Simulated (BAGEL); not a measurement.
# One shape, several levels: doublet GeHSBr−

Wanted: a comparison of 6 runs (UHF/STO-3G, UHF/3-21G, ROHF/6-31G*, UHF/6-31G*, ROHF/def2-SVPD, UHF/def2-SVPD) of doublet GeHSBr−. 

Program for the calculation: BAGEL 1.2.2.

## 1. Starting point

GeHSBr−: 4 atoms, total charge -1, spin state doublet. As SMILES of the parent species, `[SH][Ge][Br]`. The coordinates come from a PBE0-D4/def2-TZVP relaxation. That shape belongs to the parent species and isn't relaxed for this state.

Bond lengths: S1–Ge2 2.237 Å, Ge2–Br3 2.358 Å, S1–H4 1.344 Å. Angles: S1–Ge2–Br3 99.8°, Ge2–S1–H4 96.8°.

## 2. A single-point energy at UHF/STO-3G (density fitting with qzvpp-jkfit) (run 1)

Input file job.json:

```json
{ "bagel" : [

{
  "title" : "molecule",
  "basis" : "sto-3g",
  "df_basis" : "qzvpp-jkfit",
  "angstrom" : true,
  "geometry" : [
    { "atom" : "S", "xyz" : [      -0.495400,       1.211900,      -0.684400 ] },
    { "atom" : "Ge", "xyz" : [      -0.978400,      -0.944300,      -0.333500 ] },
    { "atom" : "Br", "xyz" : [       0.876000,      -1.561800,       0.985300 ] },
    { "atom" : "H", "xyz" : [       0.653300,       1.234000,       0.012300 ] }
  ]
},

{ "title" : "uhf", "charge" : -1, "nopen" : 1 },

{ "title" : "print", "file" : "orbitals.molden", "orbitals" : true }

]}
```

Started as:

```
$ BAGEL_NUM_THREADS=1 BAGEL job.json > job.out
```

Log:

```text
* using 1 threads per process

  ===============================================================
  ===============================================================

  *** Geometry ***

  { "atom" : "S", "xyz" : [     -0.936170,      2.290159,     -1.293329 ] },
  { "atom" : "Ge", "xyz" : [     -1.848908,     -1.784468,     -0.630224 ] },
  { "atom" : "Br", "xyz" : [      1.655400,     -2.951374,      1.861947 ] },
  { "atom" : "H", "xyz" : [      1.234558,      2.331922,      0.023244 ] },

  Number of auxiliary basis functions:      678

  Since a DF basis is specified, we compute 2- and 3-index integrals:
    o Being stored without compression. Storage requirement is 0.011 GB

  Number of basis functions:       46
  Number of electrons      :       84

    * METHOD: MOLECULE                             0.31

  *** Open-shell HF ***

  === Nuclear Repulsion ===
   475.4623652940

      * DIIS with orbital gradients will be used.

  === UHF iteration (sto-3g) ===
      0      -4990.06743677          0.00893385           0.14
      1      -4990.09205191          0.00183098           0.14
      2      -4990.09398973          0.00071560           0.14
      3      -4990.09437562          0.00017933           0.14
      4      -4990.09440620          0.00005110           0.14
      5      -4990.09441047          0.00000751           0.14
      6      -4990.09441116          0.00000230           0.14
      7      -4990.09441133          0.00000101           0.14
      8      -4990.09441139          0.00000034           0.14
      9      -4990.09441140          0.00000010           0.14
     10      -4990.09441140          0.00000003           0.14
     11      -4990.09441140          0.00000001           0.14
     12      -4990.09441140          0.00000000           0.14
    * SCF iteration converged.

    * S^2 (UHF) is 0.7553

    * Permanent dipole moment:
           (   -0.361552,     0.086936,    -0.247269) a.u.

    * METHOD: UHF                                  2.01

    * METHOD: PRINT                                0.00

  ===============================================================
```

It took 2.5 s on 1 thread of Arm Neoverse V2, shared host.

## 3. A single-point energy at UHF/3-21G (density fitting with qzvpp-jkfit) (run 2)

Input file input.json:

```json
{ "bagel": [

{
  "title": "molecule",
  "basis": "3-21g",
  "df_basis": "qzvpp-jkfit",
  "angstrom": true,
  "geometry": [
    { "atom": "S", "xyz": [   -0.495400,    1.211900,   -0.684400 ] },
    { "atom": "Ge", "xyz": [   -0.978400,   -0.944300,   -0.333500 ] },
    { "atom": "Br", "xyz": [    0.876000,   -1.561800,    0.985300 ] },
    { "atom": "H", "xyz": [    0.653300,    1.234000,    0.012300 ] }
  ]
},
{
  "title": "uhf",
  "charge": -1,
  "nopen": 1
},
{
  "title": "print",
  "file": "orbitals.molden",
  "orbitals": true
}

]}
```

Started as:

```
$ BAGEL_NUM_THREADS=1 BAGEL input.json > input.out
```

Log:

```text
* using 1 threads per process

  ===============================================================
  ===============================================================

  *** Geometry ***

  { "atom" : "S", "xyz" : [     -0.936170,      2.290159,     -1.293329 ] },
  { "atom" : "Ge", "xyz" : [     -1.848908,     -1.784468,     -0.630224 ] },
  { "atom" : "Br", "xyz" : [      1.655400,     -2.951374,      1.861947 ] },
  { "atom" : "H", "xyz" : [      1.234558,      2.331922,      0.023244 ] },

  Number of auxiliary basis functions:      678

  Since a DF basis is specified, we compute 2- and 3-index integrals:
    o Being stored without compression. Storage requirement is 0.019 GB

  Number of basis functions:       59
  Number of electrons      :       84

    * METHOD: MOLECULE                             0.32

  *** Open-shell HF ***

  === Nuclear Repulsion ===
   475.4623652940

      * DIIS with orbital gradients will be used.

  === UHF iteration (3-21g) ===
      0      -5021.56703840          0.01329928           0.19
      1      -5021.60578519          0.00369664           0.19
      2      -5021.60932617          0.00122807           0.19
[... 10 lines of this table left out ...]
     13      -5021.60997389          0.00000001           0.19
    * SCF iteration converged.

    * S^2 (UHF) is 0.7575

    * Permanent dipole moment:
           (   -0.556702,     0.504139,    -0.491851) a.u.

    * METHOD: UHF                                  2.87

    * METHOD: PRINT                                0.01

  ===============================================================
```

It took 3.6 s on 1 thread of Arm Neoverse V2, shared host; peak memory 0.13 GiB.

Runs 3 to 5 aren't shown in full; the table further down has their settings and results.

## 4. A single-point energy at UHF/def2-SVPD (density fitting with qzvpp-jkfit) (run 6)

Input file job.json:

```json
{ "bagel": [

{
  "title": "molecule",
  "basis": "def2-svpd.json",
  "df_basis": "qzvpp-jkfit",
  "angstrom": true,
  "geometry": [
    { "atom": "S", "xyz": [      -0.495400,       1.211900,      -0.684400 ] },
    { "atom": "Ge", "xyz": [      -0.978400,      -0.944300,      -0.333500 ] },
    { "atom": "Br", "xyz": [       0.876000,      -1.561800,       0.985300 ] },
    { "atom": "H", "xyz": [       0.653300,       1.234000,       0.012300 ] }
  ]
},

{ "title": "uhf", "charge": -1, "nopen": 1 },

{ "title": "print", "file": "orbitals.molden", "orbitals": true }

]}
```

The basis set def2-SVPD is read from a file made from the Basis Set Exchange's data (not shown).

Started as:

```
$ BAGEL_NUM_THREADS=1 BAGEL job.json > job.out
```

Log:

```text
* using 1 threads per process

  ===============================================================
  ===============================================================

  *** Geometry ***

  { "atom" : "S", "xyz" : [     -0.936170,      2.290159,     -1.293329 ] },
  { "atom" : "Ge", "xyz" : [     -1.848908,     -1.784468,     -0.630224 ] },
  { "atom" : "Br", "xyz" : [      1.655400,     -2.951374,      1.861947 ] },
  { "atom" : "H", "xyz" : [      1.234558,      2.331922,      0.023244 ] },

  Number of auxiliary basis functions:      678

  Since a DF basis is specified, we compute 2- and 3-index integrals:
    o Being stored without compression. Storage requirement is 0.070 GB

  Number of basis functions:      114
  Number of electrons      :       84

    * METHOD: MOLECULE                             0.43

  *** Open-shell HF ***

  === Nuclear Repulsion ===
   475.4623652940

      * DIIS with orbital gradients will be used.

  === UHF iteration (def2-svpd.json) ===
      0      -5045.19859059          0.01487072           0.41
      1      -5045.27967114          0.00846601           0.43
      2      -5045.29430547          0.00426278           0.42
[... 15 lines of this table left out ...]
     18      -5045.29901024          0.00000001           0.42
    * SCF iteration converged.

    * S^2 (UHF) is 0.7730

    * Permanent dipole moment:
           (   -0.498050,     0.249128,    -0.379408) a.u.

    * METHOD: UHF                                  8.34

    * METHOD: PRINT                                0.02

  ===============================================================
```

Wall time 9 s (1 thread of Arm Neoverse V2, shared host); peak memory 0.24 GiB.

## 5. The series

```
run                                                                level   energy (Eh)   ⟨S²⟩  wall time
  1                        UHF/STO-3G (density fitting with qzvpp-jkfit)  -4990.094411  0.755      2.5 s
  2                         UHF/3-21G (density fitting with qzvpp-jkfit)  -5021.609974  0.757      3.6 s
  3  ROHF/6-31G* (density fitting with qzvpp-jkfit, spherical functions)  -5045.362441  0.750      5.4 s
  4   UHF/6-31G* (density fitting with qzvpp-jkfit, spherical functions)  -5045.366242  0.768      6.6 s
  5                    ROHF/def2-SVPD (density fitting with qzvpp-jkfit)  -5045.294701  0.750      7.5 s
  6                     UHF/def2-SVPD (density fitting with qzvpp-jkfit)  -5045.299010  0.773        9 s
```

## 6. Outcome

| quantity | value |
| --- | --- |
| run 6: total energy | -5045.29901 Eh |
| run 6: ⟨S²⟩ | 0.773 |

**Reading.** In run 1 the basis is minimal, so the values are rough. All runs together took 35 s, the longest 9 s.
